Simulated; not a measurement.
# BeB2: one candidate of a structure search, part 2 of 2

Where does this trial cell of BeB2 go when cell and atoms are let free?

DFT PBE, scalar-relativistic, plane waves, PAW. The steps go on from the part before.

**4. Final relaxation**

The end of the coarse run is made exact in the group found at a tolerance of 0.06 Å and reduced to its primitive cell, now 3 atoms.

File input.yaml:

```yaml
crystal:
  lattice:
    - [-1.0153020069, 2.3271284509, 2.4325682151]
    - [1.0153020069, -2.3271284509, 2.4325682151]
    - [1.0153020069, 2.3271284509, -2.4325682151]
  atoms:
    - { symbol: Be, position: [0.0, 0.0, 0.0] }
    - { symbol: B, position: [0.670521989, 0.170521989, 0.5] }
    - { symbol: B, position: [0.329478011, 0.829478011, 0.5] }
basis:
  ecutwfc: 420
kpoints:
  mp_grid: { grid: [24, 24, 24] }
hamiltonian:
  xc: pbe
scf:
  occupations: { method: gaussian, width: 0.1 }
output:
  forces: true
  stress: true
  eigenvalues: true
  write_density: true
  write_potential: true
  elf: true
  volumetric_format: npy
relax:
  adjacent_minimum: "off"
  f_tol: 0.01
  max_steps: 80
  cell: { stress_tol: 0.05 }
```

The run is started by

```sh
$ dft run input.yaml --threads 1 --pin off --max-ram 2048MiB --backend cpu --events-out ev --progress --plain --runs-dir out
```

What it wrote:

```text
Warning: RAYON_NUM_THREADS=1 ignored (pool sized by the plan → 1); use --threads N
Engine: dft, aarch64-unknown-linux-gnu
Pseudopotentials: kind: paw
Pseudopotential: Be, paw, valence charge 2, recommended cutoff 420 eV (normal), Be.paw
Pseudopotential: B, paw, valence charge 3, recommended cutoff 420 eV (normal), B.paw
Functional definition: PBE
  parameter kappa = 0.804
  parameter beta = 0.06672455060314922
  exchange = pbe_x(kappa = kappa, mu = beta*pi^2/3)
  correlation = pbe_c(beta = beta)
Crystal: 3 atoms, lattice volume = 22.990 Å³
Basis set: ecut = 420 eV, 453 PW (Γ), exchange–correlation on 48×48×48 points (8 copies of the dense FFT grid, shifted against one another)
Bands: 8, of which v1, the nominal top of the filled ones, is band 4 counted from 1 (3 counted from 0)
Symmetry: 8 space group operations
Space group: Immm (ITA 71), of the structure as read, at distance tolerance 2.8e-5 Å
k-points: 1963 of 13824
Non-local potential: Be, projectors of the file, l = 0: 2, l = 1: 2, l = 2: 1
Non-local potential: B, projectors of the file, l = 0: 2, l = 1: 2, l = 2: 1
PAW form: soft (Blöchl's): semilocal exchange-correlation on the pseudo side does not see the compensation charge
PAW one-centre angular grid: Be, 110 points (default); XC on 64 Gauss nodes
PAW one-centre angular grid: B, 110 points (default); XC on 64 Gauss nodes
Initial density: superposition of atomic densities (neutral atoms: chi_scale 0, normalization atom), corrected by the library's trained network
Initial wavefunctions: pseudopotential atomic-orbital guess
Functional: x = pbe(κ = 0.804, μ = 0.2195149727645171), c = pbe(β = 0.06672455060314922)
SCF iter   1: F=—  HF=-402.722998 eV  |F-HF|=—  |Δ(HF+E_count)|=         —  Δρ=6.41e-3  dr2=8.26e-3  ethr=1.77e-3  ⟨swp⟩=5.1  Hψ=116819  notcnv=0
preconditioner: auto → none  [metal: Δε(μ)=0.011 eV  Ē_g=11.227 eV  σ=0.100 eV  W_gap=0.06  n_scr=4 (ndim 8)  ℏωp=21.9 eV  f_vac=0.000  D(μ)=0.42/eV (n_scr^D=0)  sad-step TF]
SCF iter   2: F=—  HF=-402.721533 eV  |F-HF|=—  |Δ(HF+E_count)|=   1.47e-3  Δρ=3.68e-3  dr2=2.82e-3  ethr=1.03e-4  ⟨swp⟩=1.0  Hψ=31408  notcnv=0
SCF iter   3: F=—  HF=-402.720669 eV  |F-HF|=—  |Δ(HF+E_count)|=   8.63e-4  Δρ=1.82e-4  dr2=9.88e-6  ethr=3.52e-5  ⟨swp⟩=2.1  Hψ=22283  notcnv=0
SCF iter   4: F=—  HF=-402.720637 eV  |F-HF|=—  |Δ(HF+E_count)|=   3.21e-5  Δρ=8.36e-5  dr2=3.49e-6  ethr=1.24e-7  ⟨swp⟩=2.2  Hψ=23130  notcnv=0
SCF iter   5: F=—  HF=-402.720636 eV  |F-HF|=—  |Δ(HF+E_count)|=   1.23e-6  Δρ=1.69e-5  dr2=1.20e-7  ethr=4.37e-8  ⟨swp⟩=2.3  Hψ=21656  notcnv=0
SCF iter   6: F=-402.720636 eV  HF=-402.720636 eV  |F-HF|=8.07e-10  |Δ(HF+E_count)|=   4.20e-8  Δρ=1.88e-6  dr2=1.19e-9  ethr=1.25e-9  ⟨swp⟩=7.2  Hψ=74663  notcnv=0
the search or the solves at the SCF's close seem to have found levels that the self-consistency loop had missed (the run counts 1). By its estimate they hold under 1e-12 electrons; where the run keeps them, the occupations were computed again with them
SCF 1 converged in 6 iterations: F = -402.720636 eV  dr2 = 1.19e-9
relax step   1: F+E_penalty+E_count = -402.72063590 eV  Δ(F+E_penalty+E_count) = +0.000e0 eV  max|allowed force component| = 4.791e-2 eV/Å  Δτ_max = 0.0000 Å  P = -0.237 GPa  Ω = 22.990 Å³  (6 SCF iters, dr2 threshold 1.00e-7 eV, accepted)
Crystal: 3 atoms, lattice volume = 23.002 Å³
Initial density: handed on by an earlier stage of this run
Initial wavefunctions: those handed on with the density
iter 1 solved again at ethr=3.56e-7 eV; its pass at ethr=3.10e-3 eV (dr2=2.85e-5 eV) is discarded
SCF iter   1: F=—  HF=-402.720866 eV  |F-HF|=—  |Δ(HF+E_count)|=         —  Δρ=3.21e-4  dr2=2.98e-5  ethr=3.56e-7  ⟨swp⟩=2.3  Hψ=132428  notcnv=0
preconditioner: auto → none  [metal: Δε(μ)=0.007 eV  Ē_g=11.227 eV  σ=0.100 eV  W_gap=0.04  n_scr=4 (ndim 8)  ℏωp=21.9 eV  f_vac=0.000  D(μ)=0.42/eV (n_scr^D=0)]
SCF iter   2: F=—  HF=-402.720827 eV  |F-HF|=—  |Δ(HF+E_count)|=   3.93e-5  Δρ=1.07e-4  dr2=1.78e-6  ethr=3.56e-7  ⟨swp⟩=2.3  Hψ=22142  notcnv=0
iter 3 did not close the SCF: its close was put off for the readings that it lacked (scf_convergence_deferred on its scf_iter line)
SCF iter   3: F=-402.720826 eV  HF=-402.720826 eV  |F-HF|=3.34e-9  |Δ(HF+E_count)|=   3.33e-7  Δρ=2.99e-5  dr2=1.01e-7  ethr=2.22e-8  ⟨swp⟩=1.5  Hψ=18926  notcnv=0
iter 4 did not close the SCF: its close was put off for the readings that it lacked (scf_convergence_deferred on its scf_iter line)
SCF iter   4: F=-402.720826 eV  HF=-402.720826 eV  |F-HF|=1.28e-9  |Δ(HF+E_count)|=   1.12e-8  Δρ=4.21e-6  dr2=1.38e-9  ethr=1.26e-9  ⟨swp⟩=2.0  Hψ=23132  notcnv=0
iter 5 did not close the SCF: its close was put off for the readings that it lacked (scf_convergence_deferred on its scf_iter line)
SCF iter   5: F=-402.720826 eV  HF=-402.720826 eV  |F-HF|=4.55e-13  |Δ(HF+E_count)|=   1.36e-9  Δρ=1.15e-7  dr2=1.85e-12  ethr=1.72e-11  ⟨swp⟩=2.0  Hψ=23641  notcnv=0
SCF iter   6: F=-402.720826 eV  HF=-402.720826 eV  |F-HF|=0.00e0  |Δ(HF+E_count)|=  7.96e-13  Δρ=1.44e-8  dr2=1.87e-14  ethr=1.00e-12  ⟨swp⟩=3.2  Hψ=55485  notcnv=0
SCF 2 converged in 6 iterations: F = -402.720826 eV  dr2 = 1.87e-14
relax step   2: F+E_penalty+E_count = -402.72082625 eV  Δ(F+E_penalty+E_count) = -1.903e-4 eV  max|allowed force component| = 2.303e-2 eV/Å  Δτ_max = 0.0008 Å  P = -0.127 GPa  Ω = 23.002 Å³  energy of the carried Pulay correction = -1.373e-5 eV  (6 SCF iters, dr2 threshold 3.00e-7 eV, accepted)
Crystal: 3 atoms, lattice volume = 23.031 Å³
Basis set: ecut = 420 eV, 461 PW (Γ), exchange–correlation on 48×48×48 points (8 copies of the dense FFT grid, shifted against one another)
iter 1 solved again at ethr=5.60e-7 eV; its pass at ethr=3.10e-3 eV (dr2=4.48e-5 eV) is discarded
SCF iter   1: F=—  HF=-402.720926 eV  |F-HF|=—  |Δ(HF+E_count)|=         —  Δρ=4.36e-4  dr2=4.76e-5  ethr=5.60e-7  ⟨swp⟩=2.6  Hψ=132917  notcnv=0
preconditioner: auto → none  [metal: Δε(μ)=0.002 eV  Ē_g=11.224 eV  σ=0.100 eV  W_gap=0.01  n_scr=4 (ndim 8)  ℏωp=21.9 eV  f_vac=0.000  D(μ)=0.42/eV (n_scr^D=0)]
SCF iter   2: F=—  HF=-402.720884 eV  |F-HF|=—  |Δ(HF+E_count)|=   4.24e-5  Δρ=1.62e-4  dr2=4.14e-6  ethr=5.60e-7  ⟨swp⟩=2.1  Hψ=22251  notcnv=0
iter 3 did not close the SCF: its close was put off for the readings that it lacked (scf_convergence_deferred on its scf_iter line)
SCF iter   3: F=-402.720883 eV  HF=-402.720883 eV  |F-HF|=1.34e-8  |Δ(HF+E_count)|=   7.27e-7  Δρ=3.63e-5  dr2=1.57e-7  ethr=5.17e-8  ⟨swp⟩=1.9  Hψ=21420  notcnv=0
iter 4 did not close the SCF: its close was put off for the readings that it lacked (scf_convergence_deferred on its scf_iter line)
SCF iter   4: F=-402.720883 eV  HF=-402.720883 eV  |F-HF|=3.52e-9  |Δ(HF+E_count)|=   3.05e-8  Δρ=6.66e-6  dr2=3.94e-9  ethr=1.96e-9  ⟨swp⟩=2.0  Hψ=23411  notcnv=0
iter 5 did not close the SCF: its close was put off for the readings that it lacked (scf_convergence_deferred on its scf_iter line)
SCF iter   5: F=-402.720883 eV  HF=-402.720883 eV  |F-HF|=1.71e-12  |Δ(HF+E_count)|=   3.81e-9  Δρ=1.56e-7  dr2=2.63e-12  ethr=4.92e-11  ⟨swp⟩=2.0  Hψ=23630  notcnv=0
SCF iter   6: F=-402.720883 eV  HF=-402.720883 eV  |F-HF|=1.14e-13  |Δ(HF+E_count)|=  2.16e-12  Δρ=1.65e-8  dr2=2.97e-14  ethr=1.00e-12  ⟨swp⟩=3.3  Hψ=55763  notcnv=0
SCF 3 converged in 6 iterations: F = -402.720883 eV  dr2 = 2.97e-14
relax step   3: F+E_penalty+E_count = -402.72088316 eV  Δ(F+E_penalty+E_count) = -5.691e-5 eV  max|allowed force component| = 3.091e-3 eV/Å  Δτ_max = 0.0007 Å  P = +0.002 GPa  Ω = 23.031 Å³  energy of the carried Pulay correction = -4.599e-5 eV  (6 SCF iters, dr2 threshold 3.00e-7 eV, accepted)
Initial wavefunctions: pseudopotential atomic-orbital guess (no wavefunctions were taken with the density)
iter 1 solved again at ethr=7.80e-8 eV; its pass at ethr=3.10e-3 eV (dr2=6.24e-6 eV) is discarded
SCF iter   1: F=—  HF=-402.720969 eV  |F-HF|=—  |Δ(HF+E_count)|=         —  Δρ=9.96e-6  dr2=2.22e-9  ethr=7.80e-8  ⟨swp⟩=2.8  Hψ=158702  notcnv=0
SCF iter   2: F=—  HF=-402.720941 eV  |F-HF|=—  |Δ(HF+E_count)|=   2.88e-5  Δρ=5.15e-6  dr2=6.13e-10  ethr=2.78e-11  ⟨swp⟩=2.0  Hψ=23689  notcnv=0
SCF iter   3: F=—  HF=-402.720941 eV  |F-HF|=—  |Δ(HF+E_count)|=   6.89e-9  Δρ=6.14e-7  dr2=9.02e-11  ethr=7.66e-12  ⟨swp⟩=2.0  Hψ=23603  notcnv=0
iter 4 did not close the SCF: its close was put off for the readings that it lacked (scf_convergence_deferred on its scf_iter line)
SCF iter   4: F=-402.720941 eV  HF=-402.720941 eV  |F-HF|=1.25e-12  |Δ(HF+E_count)|=  2.03e-11  Δρ=1.34e-7  dr2=3.87e-12  ethr=1.13e-12  ⟨swp⟩=2.4  Hψ=22730  notcnv=0
iter 5 did not close the SCF: its close was put off for the readings that it lacked (scf_convergence_deferred on its scf_iter line)
SCF iter   5: F=-402.720941 eV  HF=-402.720941 eV  |F-HF|=5.68e-14  |Δ(HF+E_count)|=  1.14e-13  Δρ=5.94e-8  dr2=5.83e-13  ethr=1.00e-12  ⟨swp⟩=1.0  Hψ=15704  notcnv=0
iter 6 did not close the SCF: its close was put off for the readings that it lacked (scf_convergence_deferred on its scf_iter line)
SCF iter   6: F=-402.720941 eV  HF=-402.720941 eV  |F-HF|=5.68e-14  |Δ(HF+E_count)|=  5.68e-14  Δρ=3.26e-9  dr2=3.58e-15  ethr=1.00e-12  ⟨swp⟩=1.0  Hψ=15704  notcnv=0
iter 7 did not close the SCF: its close was put off for the readings that it lacked (scf_convergence_deferred on its scf_iter line)
SCF iter   7: F=-402.720941 eV  HF=-402.720941 eV  |F-HF|=5.68e-14  |Δ(HF+E_count)|=  1.14e-13  Δρ=1.39e-9  dr2=4.54e-16  ethr=1.00e-12  ⟨swp⟩=1.0  Hψ=15704  notcnv=0
SCF iter   8: F=-402.720941 eV  HF=-402.720941 eV  |F-HF|=5.68e-14  |Δ(HF+E_count)|=  1.71e-13  Δρ=3.81e-10  dr2=3.43e-17  ethr=1.00e-12  ⟨swp⟩=1.3  Hψ=40207  notcnv=0
SCF 4 converged in 8 iterations: F = -402.720941 eV  dr2 = 3.43e-17
relax step   4: F+E_penalty+E_count = -402.72094063 eV  Δ(F+E_penalty+E_count) = -5.747e-5 eV  max|allowed force component| = 3.164e-3 eV/Å  Δτ_max = 0.0000 Å  P = +0.005 GPa  Ω = 23.031 Å³  stress off target by 6.20e-2 GPa  SCF on the basis re-selected at this cell (its energy is not comparable with the rows above)  (8 SCF iters)
basis re-selected at this cell: Δ(F+E_penalty+E_count) = -5.747e-5 eV, ΔP = +0.003 GPa vs the last step (what re-selecting the basis moved, of the pressure what is left beyond the Pulay correction that the steps carried, after the strain that the cell walked since its last selection, with what the two solves' SCF thresholds leave and, on support functions, any second-order correction that the steps lacked; it is no measure of the basis error at this ecutwfc). This SCF's stress stands 6.20e-2 GPa from its target on what of the cell is left free (relax.cell.stress_tol is 5.00e-2 GPa) and its largest allowed force component is 3.16e-3 eV/Å (relax.f_tol is 1.00e-2 eV/Å): not within both, so this SCF does not close the relaxation
Crystal: 3 atoms, lattice volume = 23.024 Å³
iter 1 solved again at ethr=7.75e-9 eV; its pass at ethr=3.10e-3 eV (dr2=6.20e-7 eV) is discarded
SCF iter   1: F=—  HF=-402.720977 eV  |F-HF|=—  |Δ(HF+E_count)|=         —  Δρ=5.84e-5  dr2=6.65e-7  ethr=7.75e-9  ⟨swp⟩=2.2  Hψ=132489  notcnv=0
preconditioner: auto → none  [metal: Δε(μ)=0.002 eV  Ē_g=11.225 eV  σ=0.100 eV  W_gap=0.01  n_scr=4 (ndim 8)  ℏωp=21.9 eV  f_vac=0.000  D(μ)=0.42/eV (n_scr^D=0)]
SCF iter   2: F=—  HF=-402.720948 eV  |F-HF|=—  |Δ(HF+E_count)|=   2.91e-5  Δρ=2.48e-5  dr2=8.26e-8  ethr=7.75e-9  ⟨swp⟩=2.0  Hψ=22053  notcnv=0
iter 3 did not close the SCF: its close was put off for the readings that it lacked (scf_convergence_deferred on its scf_iter line)
SCF iter   3: F=-402.720948 eV  HF=-402.720948 eV  |F-HF|=4.67e-10  |Δ(HF+E_count)|=   4.53e-9  Δρ=5.16e-6  dr2=2.91e-9  ethr=1.03e-9  ⟨swp⟩=2.0  Hψ=22746  notcnv=0
iter 4 did not close the SCF: its close was put off for the readings that it lacked (scf_convergence_deferred on its scf_iter line)
SCF iter   4: F=-402.720948 eV  HF=-402.720948 eV  |F-HF|=8.11e-11  |Δ(HF+E_count)|=  8.56e-10  Δρ=1.13e-6  dr2=1.18e-10  ethr=3.64e-11  ⟨swp⟩=2.0  Hψ=22684  notcnv=0
iter 5 did not close the SCF: its close was put off for the readings that it lacked (scf_convergence_deferred on its scf_iter line)
SCF iter   5: F=-402.720948 eV  HF=-402.720948 eV  |F-HF|=2.84e-13  |Δ(HF+E_count)|=  8.81e-11  Δρ=2.79e-8  dr2=1.48e-13  ethr=1.48e-12  ⟨swp⟩=2.0  Hψ=23599  notcnv=0
SCF iter   6: F=-402.720948 eV  HF=-402.720948 eV  |F-HF|=5.68e-14  |Δ(HF+E_count)|=  5.68e-14  Δρ=3.29e-9  dr2=2.24e-15  ethr=1.00e-12  ⟨swp⟩=3.0  Hψ=53965  notcnv=0
SCF 5 converged in 6 iterations: F = -402.720948 eV  dr2 = 2.24e-15
relax step   5: F+E_penalty+E_count = -402.72094778 eV  Δ(F+E_penalty+E_count) = -7.147e-6 eV  max|allowed force component| = 2.152e-3 eV/Å  Δτ_max = 0.0002 Å  P = -0.007 GPa  Ω = 23.024 Å³  energy of the carried Pulay correction = +5.686e-6 eV  (6 SCF iters, accepted)
iter 1 solved again at ethr=7.78e-8 eV; its pass at ethr=3.10e-3 eV (dr2=6.23e-6 eV) is discarded
SCF iter   1: F=—  HF=-402.720970 eV  |F-HF|=—  |Δ(HF+E_count)|=         —  Δρ=1.25e-6  dr2=7.92e-11  ethr=7.78e-8  ⟨swp⟩=2.8  Hψ=158713  notcnv=0
eigensolver tolerance schedule: the retry pair's looser diagonalisation over-reported the residual by 78632.09 of it (diagonalisation noise at an unbounded share of the residual, at the tolerance the schedule requests for it); recorded, not acted on — ethr = c·dr2/N_el stays at c = 1.0e-1
SCF iter   2: F=—  HF=-402.720941 eV  |F-HF|=—  |Δ(HF+E_count)|=   2.89e-5  Δρ=6.50e-7  dr2=3.78e-11  ethr=1.00e-12  ⟨swp⟩=3.3  Hψ=30910  notcnv=0
iter 3 did not close the SCF: its close was put off for the readings that it lacked (scf_convergence_deferred on its scf_iter line)
SCF iter   3: F=-402.720941 eV  HF=-402.720941 eV  |F-HF|=3.34e-11  |Δ(HF+E_count)|=  2.76e-11  Δρ=4.41e-7  dr2=9.95e-12  ethr=1.00e-12  ⟨swp⟩=1.0  Hψ=15704  notcnv=0
iter 4 did not close the SCF: its close was put off for the readings that it lacked (scf_convergence_deferred on its scf_iter line)
SCF iter   4: F=-402.720941 eV  HF=-402.720941 eV  |F-HF|=1.14e-13  |Δ(HF+E_count)|=  3.63e-11  Δρ=5.54e-8  dr2=4.00e-13  ethr=1.00e-12  ⟨swp⟩=1.0  Hψ=15704  notcnv=0
iter 5 did not close the SCF: its close was put off for the readings that it lacked (scf_convergence_deferred on its scf_iter line)
SCF iter   5: F=-402.720941 eV  HF=-402.720941 eV  |F-HF|=1.14e-13  |Δ(HF+E_count)|=    0.00e0  Δρ=3.12e-8  dr2=2.12e-13  ethr=1.00e-12  ⟨swp⟩=1.0  Hψ=15704  notcnv=0
iter 6 did not close the SCF: its close was put off for the readings that it lacked (scf_convergence_deferred on its scf_iter line)
SCF iter   6: F=-402.720941 eV  HF=-402.720941 eV  |F-HF|=0.00e0  |Δ(HF+E_count)|=  1.14e-13  Δρ=1.45e-8  dr2=3.87e-14  ethr=1.00e-12  ⟨swp⟩=1.0  Hψ=15704  notcnv=0
SCF iter   7: F=-402.720941 eV  HF=-402.720941 eV  |F-HF|=0.00e0  |Δ(HF+E_count)|=  1.14e-13  Δρ=4.09e-9  dr2=2.71e-15  ethr=1.00e-12  ⟨swp⟩=2.2  Hψ=47579  notcnv=0
SCF 6 converged in 7 iterations: F = -402.720941 eV  dr2 = 2.71e-15
relax step   6: F+E_penalty+E_count = -402.72094064 eV  Δ(F+E_penalty+E_count) = +7.135e-6 eV  max|allowed force component| = 2.160e-3 eV/Å  Δτ_max = 0.0000 Å  P = -0.007 GPa  Ω = 23.024 Å³  stress off target by 3.87e-2 GPa  SCF on the basis re-selected at this cell (its energy is not comparable with the rows above)  (7 SCF iters)
basis re-selected at this cell: Δ(F+E_penalty+E_count) = +7.135e-6 eV, ΔP = -0.000 GPa vs the last step (what re-selecting the basis moved, of the pressure what is left beyond the Pulay correction that the steps carried, after the strain that the cell walked since its last selection, with what the two solves' SCF thresholds leave and, on support functions, any second-order correction that the steps lacked; it is no measure of the basis error at this ecutwfc). This SCF's stress stands 3.87e-2 GPa from its target on what of the cell is left free (relax.cell.stress_tol is 5.00e-2 GPa) and its largest allowed force component is 2.16e-3 eV/Å (relax.f_tol is 1.00e-2 eV/Å): within both
SCF converged after 7 iterations
Free energy (F): -402.720941 eV
Harris-Foulkes:  -402.720941 eV  (|F-HF|=0.00e0)
Internal energy: -402.718831 eV  (E = F + TS)
E sigma→0 (E₀):  -402.719886 eV
Entropy (-TS):   -0.002109 eV (-0.703 meV/atom)
Fermi energy:    8.850045 eV
--- Per-component energies (eV) ---
  E_band       = 22.993949
  E_kinetic    = 113.642347
  E_local      = -35.527808  (includes V_loc(G=0)·N_el)
  E_nonlocal   = 29.609513
  E_hartree    = 8.762170
  E_xc         = -82.812887
  E_vxc        = -95.471528  (∫ρ·V_xc dr)
  E_paw        = -216.769484  (= ΣΔE_a)
  E_vpaw       = -6.782909  (= ΣTr[D̂ρ^β])
  E_aug_tail   = -0.000006  (compensation charges beyond the density's cutoff)
  E_ewald      = -219.622677
  E_smearing   = -0.002109  (= −TS)
  E_closure    = 0.000000  (closes the sum)
  Σ components = -402.720941   (vs F -402.720941, Δ=0.00e0)
--- Forces (eV/Å), atoms counted from 1 ---
  atom   1  Be     0.00000000     0.00000000    -0.00000000
  atom   2  B      0.00000000     0.00000000     0.00215997
  atom   3  B      0.00000000     0.00000000    -0.00215997
  max |Σ_I F_I| component: 4.34e-19 eV/Å
--- Stress (GPa, compression-positive) ---
        0.007385       0.000000       0.000000
        0.000000       0.010720       0.000000
        0.000000       0.000000      -0.038673
  P = ⅓ Tr σ = -0.0069 GPa (-0.069 kbar)
--- Band table (eV; the first three rows and the last of 1963) ---
  k-point 0: bands = ["-5.2615", "3.1453", "3.7993", "6.4702", "7.7506", "14.1977", "16.2721", "18.0426"]
  k-point 1: bands = ["-5.2026", "3.1366", "3.8002", "6.6004", "7.8582", "14.1595", "16.2911", "17.8659"]
  k-point 2: bands = ["-5.0260", "3.1253", "3.8102", "6.9755", "8.1702", "14.0556", "16.3375", "17.3133"]
  k-point 1962: bands = ["-1.4607", "-0.9893", "1.0617", "1.7069", "16.8191", "18.0075", "18.4829", "19.4093"]
--- Relaxed structure (4 steps of the walk, 4 accepted, 2 SCFs on fresh bases) ---
  F+E_penalty+E_count = -402.72094064 eV   max|allowed force component| = 2.160e-3 eV/Å   (the final SCF, on the basis selected at the relaxed cell)
  cell:  # Å, volume = 23.0244 Å³
    - [-1.0128497075272185, 2.3358133684948355, 2.433012541825908]
    - [1.0128497075272185, -2.3358133684948355, 2.433012541825908]
    - [1.0128497075272185, 2.3358133684948355, -2.433012541825908]
  atoms:
    - { symbol: Be, position: [3.714188999084021e-21, 3.714188999084021e-21, 0.0] }
    - { symbol: B, position: [0.6701871954363774, 0.1701871954363774, 0.49999999999999994] }
    - { symbol: B, position: [0.32981280456362266, 0.8298128045636226, 0.5] }
```

Run time: 3.1 min. Hardware: 1 thread of Arm Neoverse V1, shared host; peak memory 0.77 GiB.

The steps of the relaxation:

```
step  energy from step 1 (eV/cell)  largest force component (eV/Å)  pressure (GPa)  volume (Å³)
   1                        0.0000                          0.0479           -0.24        22.99
   2                       -0.0002                          0.0230           -0.13        23.00
   3                       -0.0002                          0.0031            0.00        23.03
   4                       -0.0003                          0.0032            0.01        23.03
   5                       -0.0003                          0.0022           -0.01        23.02
   6                       -0.0003                          0.0022           -0.01        23.02
```

Step 1 is the start. Steps 4, 6 each repeat the geometry before them on a plane-wave basis chosen anew, so the energy can jump there without any move.

Lengths and angles in the start's conventional setting:

|  | before | after | change |
| --- | --- | --- | --- |
| a (Å) | 2.031 | 2.026 | -0.2 % |
| b (Å) | 4.654 | 4.672 | +0.4 % |
| c (Å) | 4.865 | 4.866 | 0.0 % |
| volume (Å³/atom) | 7.66 | 7.67 | +0.1 % |
| shortest distance (Å) | 1.659 | 1.656 | -0.2 % |
| space group (0.01 Å) | Immm | Immm | same |

Forces and stress were held to the start's 8 operations: a distortion of lower symmetry was not tested.

The maps below are laid out on this run's own conventional cell (a, b, c = 2.026, 4.672, 4.866 Å).

Density in a lattice plane of the grid's cell (edges 2.03 and 4.87 Å, at 0.000 of the third edge), which holds Be and B.

Ten even steps from '0' (0.06 e/Å³) to '9' (1.06 e/Å³):
```
0123333321
2233444332
3344555443
4456666654
4556767655
4556434655
4455434554
3356777653
2346999643
2246898642
2346999643
3356777653
4455434554
4556434655
4556767655
4456666654
3344555443
2233444332
0123333321
0012333210
```
Columns run along the first of these edges and rows up along the second, over one cell in 10 and 20 even steps from the bottom left corner. Atoms in the plane (fractional): Be at (0.00, 0.00), B at (0.50, 0.67), B at (0.50, 0.33).

ELF in the same plane.

Values, 12 rows by 6 columns:
```
0.10 0.34 0.72 0.81 0.72 0.34
0.74 0.81 0.86 0.86 0.86 0.81
0.83 0.82 0.62 0.39 0.62 0.82
0.71 0.61 0.13 0.01 0.13 0.61
0.40 0.54 0.65 0.67 0.65 0.54
0.27 0.58 0.90 0.96 0.90 0.58
0.40 0.54 0.65 0.67 0.65 0.54
0.71 0.61 0.13 0.01 0.13 0.61
0.83 0.82 0.62 0.39 0.62 0.82
0.74 0.81 0.86 0.86 0.86 0.81
0.10 0.34 0.72 0.81 0.72 0.34
0.00 0.05 0.49 0.72 0.49 0.05
```
Columns run along the first of these edges and rows up along the second, over one cell in 6 and 12 even steps from the bottom left corner. Atoms in the plane (fractional): Be at (0.00, 0.00), B at (0.50, 0.67), B at (0.50, 0.33).

Both are smooth fields of the valence electrons: close to the nuclei they are not physical.

Outside the cores ELF peaks at 0.96 on the B–B line, 0.8 Å from B; 0.86 on the B–Be line, 0.8 Å from B.

**5. Outcome**

This closing draws on all 2 parts. Changes of volume or cell count from the first structure of part 1.

| quantity | value |
| --- | --- |
| symmetry at the end (tolerance 0.05 Å) | space group Immm (No. 71) |
| conventional cell | a = 2.026 Å, b = 4.672 Å, c = 4.866 Å, α = 90.00°, β = 90.00°, γ = 90.00° |
| volume | 7.67 Å³/atom |
| energy over the elements | +0.62 eV/atom |
| gap on the mesh | none (metal) |

**Reading.** The symmetry goes from space group Pnnm (No. 58) to space group Immm (No. 71), and the volume per atom grows by 19.7 % from the first guess. With a positive formation energy it can't be a ground state. No finished test with a distortion of lower symmetry is shown, so the end may be a saddle point.
